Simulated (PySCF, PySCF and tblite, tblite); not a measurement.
# C₉H₁₀O₂S: telling isomers apart by computed NMR, part 2 of 4

PySCF and tblite. Atoms count from 0.

### Step 6. GFN2-xTB relaxation, isomer B, conformer 1

The job: settings as JSON, then the geometry in Å.

```
{"job": {"xc": "GFN2-xTB", "basis": "xTB", "kind": "relax"}, "charge": 0, "multiplicity": 1}
C      3.773000     1.214800    -0.119300
O      2.869600     0.110300    -0.024000
C      1.570100     0.448700     0.061300
O      1.135200     1.605500     0.030300
C      0.714500    -0.758000     0.170500
C      1.151800    -2.030000     0.183600
C      0.034400    -2.932900     0.293500
C     -1.099100    -2.224500     0.347500
C     -0.741900    -0.820400     0.262900
C     -1.598800     0.224000     0.279100
S     -3.324700     0.077100     0.392600
C     -3.801200     1.819700     0.355800
H      3.676500     1.860700     0.774500
H      3.567600     1.784900    -1.034800
H      4.782500     0.838800    -0.167600
H      2.181400    -2.356500     0.144400
H      0.120400    -4.008000     0.339000
H     -2.105500    -2.633500     0.425200
H     -1.203000     1.238500     0.213500
H     -4.880500     1.903500     0.428600
H     -3.359100     2.366700     1.202300
H     -3.473800     2.290000    -0.579800
```

Standard output:

```text
step      E/eV     max force
  0    -971.47217    1.809
  1    -971.53477    1.615
  2    -971.56566    0.541
  3    -971.57528    0.367
  4    -971.58368    0.220
  5    -971.59124    0.186
  6    -971.59516    0.153
  7    -971.59811    0.122
  8    -971.59982    0.116
  9    -971.60123    0.107
 10    -971.60235    0.077
 11    -971.60315    0.058
 12    -971.60368    0.059
 13    -971.60409    0.055
 14    -971.60452    0.050
 15    -971.60496    0.051
 16    -971.60530    0.037
 17    -971.60530    0.037
 18    -971.60543    0.029
 19    -971.60567    0.037
 20    -971.60578    0.041
 21    -971.60603    0.040
 22    -971.60625    0.050
 23    -971.60648    0.040
 24    -971.60674    0.049
 25    -971.60710    0.053
 26    -971.60753    0.052
 27    -971.60809    0.067
 28    -971.60887    0.088
 29    -971.60984    0.073
 30    -971.61069    0.069
 31    -971.61127    0.068
 32    -971.61176    0.065
 33    -971.61228    0.069
 34    -971.61283    0.071
 35    -971.61329    0.056
 36    -971.61358    0.034
 37    -971.61377    0.035
 38    -971.61393    0.030
 39    -971.61410    0.028
 40    -971.61427    0.030
 41    -971.61444    0.028
 42    -971.61462    0.029
 43    -971.61480    0.036
 44    -971.61498    0.035
 45    -971.61514    0.036
 46    -971.61525    0.026
 47    -971.61533    0.024
 48    -971.61541    0.026
 49    -971.61551    0.025
 50    -971.61564    0.031
 51    -971.61578    0.028
 52    -971.61590    0.023
 53    -971.61599    0.019
 54    -971.61605    0.014
 55    -971.61608    0.013
 56    -971.61611    0.012
 57    -971.61613    0.010
 58    -971.61615    0.009
 59    -971.61616    0.010
 60    -971.61618    0.010
 61    -971.61620    0.010
 62    -971.61622    0.009
 63    -971.61623    0.012
 64    -971.61624    0.012
 65    -971.61625    0.011
 66    -971.61626    0.008
 67    -971.61627    0.005
 68    -971.61627    0.004
```

Gain 0.144 eV; displacement 0.12 Å root mean square.

GFN2-xTB relaxation, isomer B, conformer 2:

The job: settings as JSON, then the geometry in Å.

```
{"job": {"xc": "GFN2-xTB", "basis": "xTB", "kind": "relax"}, "charge": 0, "multiplicity": 1}
C      2.918400     1.516900    -0.435500
O      1.715500     0.742400    -0.325100
C      1.946600    -0.544900     0.080500
O      3.035400    -1.018400     0.305500
C      0.680500    -1.309900     0.153800
C      0.680100    -2.655400     0.168900
C     -0.674100    -3.142400     0.217200
C     -1.515000    -2.100200     0.237300
C     -0.714600    -0.886700     0.201400
C     -1.198200     0.372100     0.242100
S     -2.885200     0.777700     0.310400
C     -2.790400     2.581300     0.309800
H      3.568600     1.096200    -1.183900
H      3.423700     1.592200     0.528600
H      2.619000     2.535000    -0.748800
H      1.554500    -3.291000     0.160700
H     -0.944600    -4.186700     0.245200
H     -2.599300    -2.164200     0.269200
H     -0.506400     1.213600     0.234800
H     -2.221800     2.942200     1.183700
H     -2.305200     2.947100    -0.600900
H     -3.798000     3.002600     0.352100
```

Standard output:

```text
step      E/eV     max force
  0    -971.37963    1.391
  1    -971.44891    0.874
  2    -971.46715    0.366
  3    -971.47684    0.272
  4    -971.48503    0.261
  5    -971.49007    0.197
  6    -971.49277    0.109
  7    -971.49410    0.107
  8    -971.49505    0.113
  9    -971.49607    0.090
 10    -971.49707    0.072
 11    -971.49796    0.071
 12    -971.49873    0.057
 13    -971.49941    0.057
 14    -971.50007    0.060
 15    -971.50068    0.065
 16    -971.50116    0.064
 17    -971.50152    0.044
 18    -971.50186    0.042
 19    -971.50225    0.050
 20    -971.50268    0.055
 21    -971.50308    0.049
 22    -971.50344    0.043
 23    -971.50382    0.045
 24    -971.50433    0.058
 25    -971.50501    0.065
 26    -971.50586    0.064
 27    -971.50678    0.063
 28    -971.50756    0.051
 29    -971.50810    0.046
 30    -971.50844    0.043
 31    -971.50870    0.035
 32    -971.50870    0.035
 33    -971.50882    0.036
 34    -971.50907    0.045
 35    -971.50915    0.038
 36    -971.50929    0.049
 37    -971.50962    0.055
 38    -971.50976    0.035
 39    -971.50998    0.041
 40    -971.51019    0.059
 41    -971.51044    0.051
 42    -971.51066    0.034
 43    -971.51086    0.028
 44    -971.51102    0.038
 45    -971.51112    0.030
 46    -971.51120    0.020
 47    -971.51128    0.022
 48    -971.51136    0.030
 49    -971.51144    0.023
 50    -971.51151    0.019
 51    -971.51159    0.023
 52    -971.51168    0.033
 53    -971.51178    0.030
 54    -971.51187    0.025
 55    -971.51197    0.026
 56    -971.51209    0.030
 57    -971.51226    0.044
 58    -971.51245    0.042
 59    -971.51263    0.034
 60    -971.51278    0.038
 61    -971.51293    0.041
 62    -971.51309    0.039
 63    -971.51326    0.027
 64    -971.51341    0.025
 65    -971.51353    0.034
 66    -971.51364    0.035
 67    -971.51373    0.025
 68    -971.51380    0.021
 69    -971.51386    0.018
 70    -971.51392    0.023
 71    -971.51397    0.021
 72    -971.51400    0.014
 73    -971.51403    0.015
 74    -971.51408    0.017
 75    -971.51414    0.023
 76    -971.51421    0.023
 77    -971.51426    0.016
 78    -971.51429    0.013
 79    -971.51432    0.013
 80    -971.51434    0.017
 81    -971.51437    0.021
 82    -971.51441    0.019
 83    -971.51445    0.014
 84    -971.51448    0.015
 85    -971.51452    0.015
 86    -971.51455    0.022
 87    -971.51459    0.023
 88    -971.51464    0.016
 89    -971.51468    0.016
 90    -971.51471    0.014
 91    -971.51473    0.016
 92    -971.51476    0.014
 93    -971.51478    0.012
 94    -971.51480    0.010
 95    -971.51482    0.010
 96    -971.51484    0.008
 97    -971.51485    0.008
 98    -971.51487    0.015
 99    -971.51489    0.012
100    -971.51491    0.012
101    -971.51494    0.013
102    -971.51497    0.013
103    -971.51501    0.014
104    -971.51504    0.012
105    -971.51507    0.016
106    -971.51510    0.014
107    -971.51514    0.016
108    -971.51517    0.014
109    -971.51520    0.014
110    -971.51524    0.015
111    -971.51527    0.014
112    -971.51531    0.015
113    -971.51533    0.018
114    -971.51535    0.010
115    -971.51537    0.012
116    -971.51540    0.013
117    -971.51542    0.010
118    -971.51543    0.010
119    -971.51545    0.011
120    -971.51547    0.011
121    -971.51548    0.010
122    -971.51550    0.007
123    -971.51551    0.008
124    -971.51552    0.010
125    -971.51553    0.012
126    -971.51555    0.010
127    -971.51557    0.010
128    -971.51559    0.011
129    -971.51561    0.012
130    -971.51564    0.013
131    -971.51566    0.012
132    -971.51569    0.016
133    -971.51571    0.013
134    -971.51572    0.007
135    -971.51573    0.007
136    -971.51574    0.007
137    -971.51575    0.008
138    -971.51577    0.012
139    -971.51579    0.012
140    -971.51581    0.009
141    -971.51582    0.010
142    -971.51583    0.007
143    -971.51584    0.006
144    -971.51585    0.005
145    -971.51585    0.006
146    -971.51586    0.007
147    -971.51587    0.006
148    -971.51588    0.007
149    -971.51588    0.006
150    -971.51589    0.006
151    -971.51590    0.005
152    -971.51590    0.005
153    -971.51591    0.005
154    -971.51592    0.006
155    -971.51592    0.007
156    -971.51593    0.007
157    -971.51595    0.007
158    -971.51596    0.008
159    -971.51597    0.009
160    -971.51598    0.009
161    -971.51600    0.011
162    -971.51603    0.014
163    -971.51606    0.022
164    -971.51610    0.012
165    -971.51613    0.012
166    -971.51614    0.011
167    -971.51616    0.009
168    -971.51618    0.008
169    -971.51620    0.006
170    -971.51620    0.006
171    -971.51621    0.007
172    -971.51622    0.007
173    -971.51623    0.007
174    -971.51624    0.007
175    -971.51625    0.007
176    -971.51626    0.006
177    -971.51627    0.004
178    -971.51628    0.006
179    -971.51628    0.004
```

Gain 0.137 eV; displacement 0.20 Å root mean square.

### Step 7. Shieldings, isomer B, conformer 1: CAM-B3LYP/6-31G*

The job: settings as JSON, then the geometry in Å.

```
{"job": {"xc": "CAM-B3LYP", "basis": "6-31G*", "kind": "nmr", "pop": false}, "charge": 0, "multiplicity": 1}
C      3.645105     1.294811    -0.112780
O      2.812151     0.153379    -0.011499
C      1.487654     0.399112     0.066140
O      1.036772     1.527578     0.049420
C      0.709648    -0.821594     0.167649
C      1.169323    -2.110985     0.190557
C      0.056003    -3.002764     0.301022
C     -1.090148    -2.276643     0.345864
C     -0.746373    -0.878514     0.265883
C     -1.568697     0.196148     0.276274
S     -3.280688     0.125830     0.391764
C     -3.666273     1.903097     0.344379
H      3.515148     1.940918     0.758751
H      3.401083     1.867283    -1.010909
H      4.665613     0.923324    -0.163132
H      2.198991    -2.411263     0.134777
H      0.138977    -4.073584     0.339763
H     -2.097749    -2.639733     0.427334
H     -1.143278     1.187322     0.208849
H     -4.745309     1.996359     0.411812
H     -3.195307     2.396047     1.189230
H     -3.313058     2.323258    -0.592269
```

Standard output:

```text
coarse grid: 19776 points
cycle   1  E = -897.2289832574  dE =  2.547e+00  |g| = 9.493e-01  |ddm| = 5.132e+00
cycle   2  E = -897.0874696723  dE =  1.415e-01  |g| = 1.340e+00  |ddm| = 1.932e+00
cycle   3  E = -897.4130941059  dE = -3.256e-01  |g| = 1.626e-01  |ddm| = 1.174e+00
cycle   4  E = -897.4173349556  dE = -4.241e-03  |g| = 8.540e-02  |ddm| = 2.161e-01
cycle   5  E = -897.4187476124  dE = -1.413e-03  |g| = 1.741e-02  |ddm| = 7.776e-02
cycle   6  E = -897.4188276528  dE = -8.004e-05  |g| = 7.499e-03  |ddm| = 2.665e-02
cycle   7  E = -897.4188468769  dE = -1.922e-05  |g| = 2.860e-03  |ddm| = 1.235e-02
cycle   8  E = -897.4188510705  dE = -4.194e-06  |g| = 9.909e-04  |ddm| = 6.601e-03
final grid: 188760 points
cycle   9  E = -897.3078286174  dE = -2.682e-05  |g| = 5.032e-03  |ddm| = 3.232e-02
cycle  10  E = -897.3078292700  dE = -6.527e-07  |g| = 5.064e-03  |ddm| = 1.004e-02
cycle  11  E = -897.3078352747  dE = -6.005e-06  |g| = 8.283e-04  |ddm| = 5.258e-03
cycle  12  E = -897.3078354352  dE = -1.606e-07  |g| = 2.139e-04  |ddm| = 9.827e-04
cycle  13  E = -897.3078354484  dE = -1.313e-08  |g| = 1.191e-04  |ddm| = 3.964e-04
cycle  14  E = -897.3078354522  dE = -3.841e-09  |g| = 3.495e-05  |ddm| = 1.557e-04
cycle  15  E = -897.3078354526  dE = -4.363e-10  |g| = 1.422e-05  |ddm| = 5.778e-05
converged SCF energy = -897.3078354526

GIAO shielding tensors (ppm)
atom      isotropic    diamagn.    paramagn.     s11        s22        s33       span
  0 C      145.543     241.503     -95.959    119.378    132.572    184.680     65.302
  1 O      182.978     396.114    -213.135     21.672    246.717    280.546    258.874
  2 C       36.431     255.660    -219.229    -45.980     62.778     92.494    138.474
  3 O      -19.523     408.308    -427.831   -261.043   -135.653    338.127    599.170
  4 C       77.919     254.948    -177.029      1.041     83.053    149.663    148.622
  5 C       59.983     263.945    -203.962    -25.503     47.256    158.196    183.699
  6 C       71.497     259.614    -188.117    -13.559     65.327    162.723    176.282
  7 C       74.358     262.011    -187.654    -19.212     78.396    163.888    183.101
  8 C       63.948     250.047    -186.099    -16.882     56.605    152.122    169.004
  9 C       38.865     271.909    -233.044    -44.797     13.090    148.304    193.101
 10 S      500.886    1058.027    -557.141    331.808    496.171    674.679    342.871
 11 C      175.521     252.211     -76.690    154.514    176.151    195.899     41.385
 12 H       28.496      28.028       0.468     24.754     26.663     34.070      9.315
 13 H       28.500      28.352       0.148     24.758     26.661     34.080      9.322
 14 H       28.874      27.844       1.029     25.036     27.694     33.890      8.854
 15 H       25.430      32.283      -6.853     23.225     24.092     28.974      5.749
 16 H       26.209      27.371      -1.162     24.366     25.885     28.377      4.011
 17 H       25.785      29.941      -4.156     22.925     24.292     30.138      7.214
 18 H       23.712      39.707     -15.995     17.460     21.017     32.659     15.199
 19 H       30.643      28.497       2.146     25.846     28.000     38.083     12.238
 20 H       29.933      30.776      -0.843     25.298     28.401     36.099     10.801
 21 H       29.932      31.145      -1.213     25.298     28.400     36.098     10.801
```

It took 52 s on 1 thread of Intel Xeon Platinum 8488C, shared host; peak memory 1.2 GiB.

This run: HOMO -7.27 eV, LUMO -0.87 eV; dipole 1.22 D.

### Step 8. Shieldings, isomer B, conformer 2: CAM-B3LYP/6-31G*

The job: settings as JSON, then the geometry in Å.

```
{"job": {"xc": "CAM-B3LYP", "basis": "6-31G*", "kind": "nmr", "pop": false}, "charge": 0, "multiplicity": 1}
C      2.831781     1.580481    -0.264591
O      1.668352     0.783482    -0.114944
C      1.888202    -0.556931    -0.067181
O      3.002279    -1.020678    -0.149379
C      0.677621    -1.346238     0.087067
C      0.676148    -2.714161     0.154277
C     -0.667942    -3.181577     0.306676
C     -1.500607    -2.112519     0.334289
C     -0.712063    -0.908353     0.199374
C     -1.174525     0.361763     0.182506
S     -2.835723     0.792751     0.328278
C     -2.699657     2.603954     0.219813
H      3.370928     1.300138    -1.171946
H      3.496870     1.446740     0.591294
H      2.491505     2.611718    -0.325441
H      1.550562    -3.335538     0.099839
H     -0.946074    -4.216433     0.384368
H     -2.570039    -2.111460     0.436228
H     -0.494897     1.191822     0.074566
H     -2.067124     2.968665     1.023381
H     -2.292933     2.878830    -0.748665
H     -3.703073     3.002929     0.327355
```

Standard output:

```text
coarse grid: 19776 points
cycle   1  E = -897.2180710323  dE =  2.543e+00  |g| = 9.593e-01  |ddm| = 5.106e+00
cycle   2  E = -897.0368240812  dE =  1.812e-01  |g| = 1.420e+00  |ddm| = 2.050e+00
cycle   3  E = -897.4078356565  dE = -3.710e-01  |g| = 1.886e-01  |ddm| = 1.296e+00
cycle   4  E = -897.4138224286  dE = -5.987e-03  |g| = 8.692e-02  |ddm| = 2.388e-01
cycle   5  E = -897.4153051274  dE = -1.483e-03  |g| = 1.432e-02  |ddm| = 7.897e-02
cycle   6  E = -897.4153709849  dE = -6.586e-05  |g| = 5.032e-03  |ddm| = 2.205e-02
cycle   7  E = -897.4153819670  dE = -1.098e-05  |g| = 1.935e-03  |ddm| = 1.033e-02
cycle   8  E = -897.4153844539  dE = -2.487e-06  |g| = 1.033e-03  |ddm| = 5.315e-03
final grid: 188760 points
cycle   9  E = -897.3043021203  dE = -2.708e-05  |g| = 4.854e-03  |ddm| = 3.364e-02
cycle  10  E = -897.3043031829  dE = -1.063e-06  |g| = 4.715e-03  |ddm| = 9.550e-03
cycle  11  E = -897.3043084754  dE = -5.292e-06  |g| = 7.375e-04  |ddm| = 4.794e-03
cycle  12  E = -897.3043086001  dE = -1.248e-07  |g| = 2.315e-04  |ddm| = 9.434e-04
cycle  13  E = -897.3043086141  dE = -1.396e-08  |g| = 9.762e-05  |ddm| = 3.773e-04
cycle  14  E = -897.3043086168  dE = -2.651e-09  |g| = 1.846e-05  |ddm| = 1.383e-04
cycle  15  E = -897.3043086170  dE = -1.996e-10  |g| = 1.255e-05  |ddm| = 4.253e-05
converged SCF energy = -897.3043086170

GIAO shielding tensors (ppm)
atom      isotropic    diamagn.    paramagn.     s11        s22        s33       span
  0 C      145.800     241.947     -96.146    119.298    133.207    184.895     65.597
  1 O      185.830     403.331    -217.501     33.437    246.308    277.745    244.308
  2 C       37.935     252.503    -214.568    -47.840     74.392     87.254    135.094
  3 O      -37.553     400.078    -437.631   -272.359   -160.822    320.523    592.882
  4 C       76.009     253.472    -177.463     -6.139     89.364    144.803    150.942
  5 C       54.665     261.486    -206.821    -37.109     44.293    156.810    193.919
  6 C       71.113     259.232    -188.119    -14.985     64.773    163.550    178.536
  7 C       74.324     261.997    -187.673    -19.519     81.104    161.386    180.905
  8 C       65.099     250.688    -185.589    -18.560     59.672    154.186    172.746
  9 C       42.139     272.483    -230.344    -38.645     20.942    144.119    182.764
 10 S      504.040    1058.165    -554.125    339.982    491.872    680.266    340.284
 11 C      175.735     252.500     -76.765    155.010    176.324    195.871     40.861
 12 H       28.396      28.646      -0.250     24.702     26.315     34.171      9.468
 13 H       28.530      28.521       0.010     24.856     26.290     34.445      9.589
 14 H       28.991      30.000      -1.010     24.879     28.418     33.675      8.796
 15 H       25.007      30.564      -5.557     23.188     23.358     28.475      5.288
 16 H       26.137      26.737      -0.599     24.354     25.656     28.403      4.049
 17 H       25.834      30.346      -4.511     22.692     24.323     30.487      7.795
 18 H       24.518      39.787     -15.269     18.865     21.263     33.426     14.562
 19 H       30.054      31.343      -1.289     25.529     28.493     36.140     10.611
 20 H       30.015      31.418      -1.403     25.498     28.390     36.158     10.661
 21 H       30.632      28.874       1.758     25.816     27.969     38.112     12.296
```

Wall time 52 s (1 thread of Intel Xeon Platinum 8488C, shared host); peak memory 1.4 GiB.

In short: HOMO -7.30 eV, LUMO -0.92 eV; dipole 4.24 D.

(Continued in part 3 of 4.)
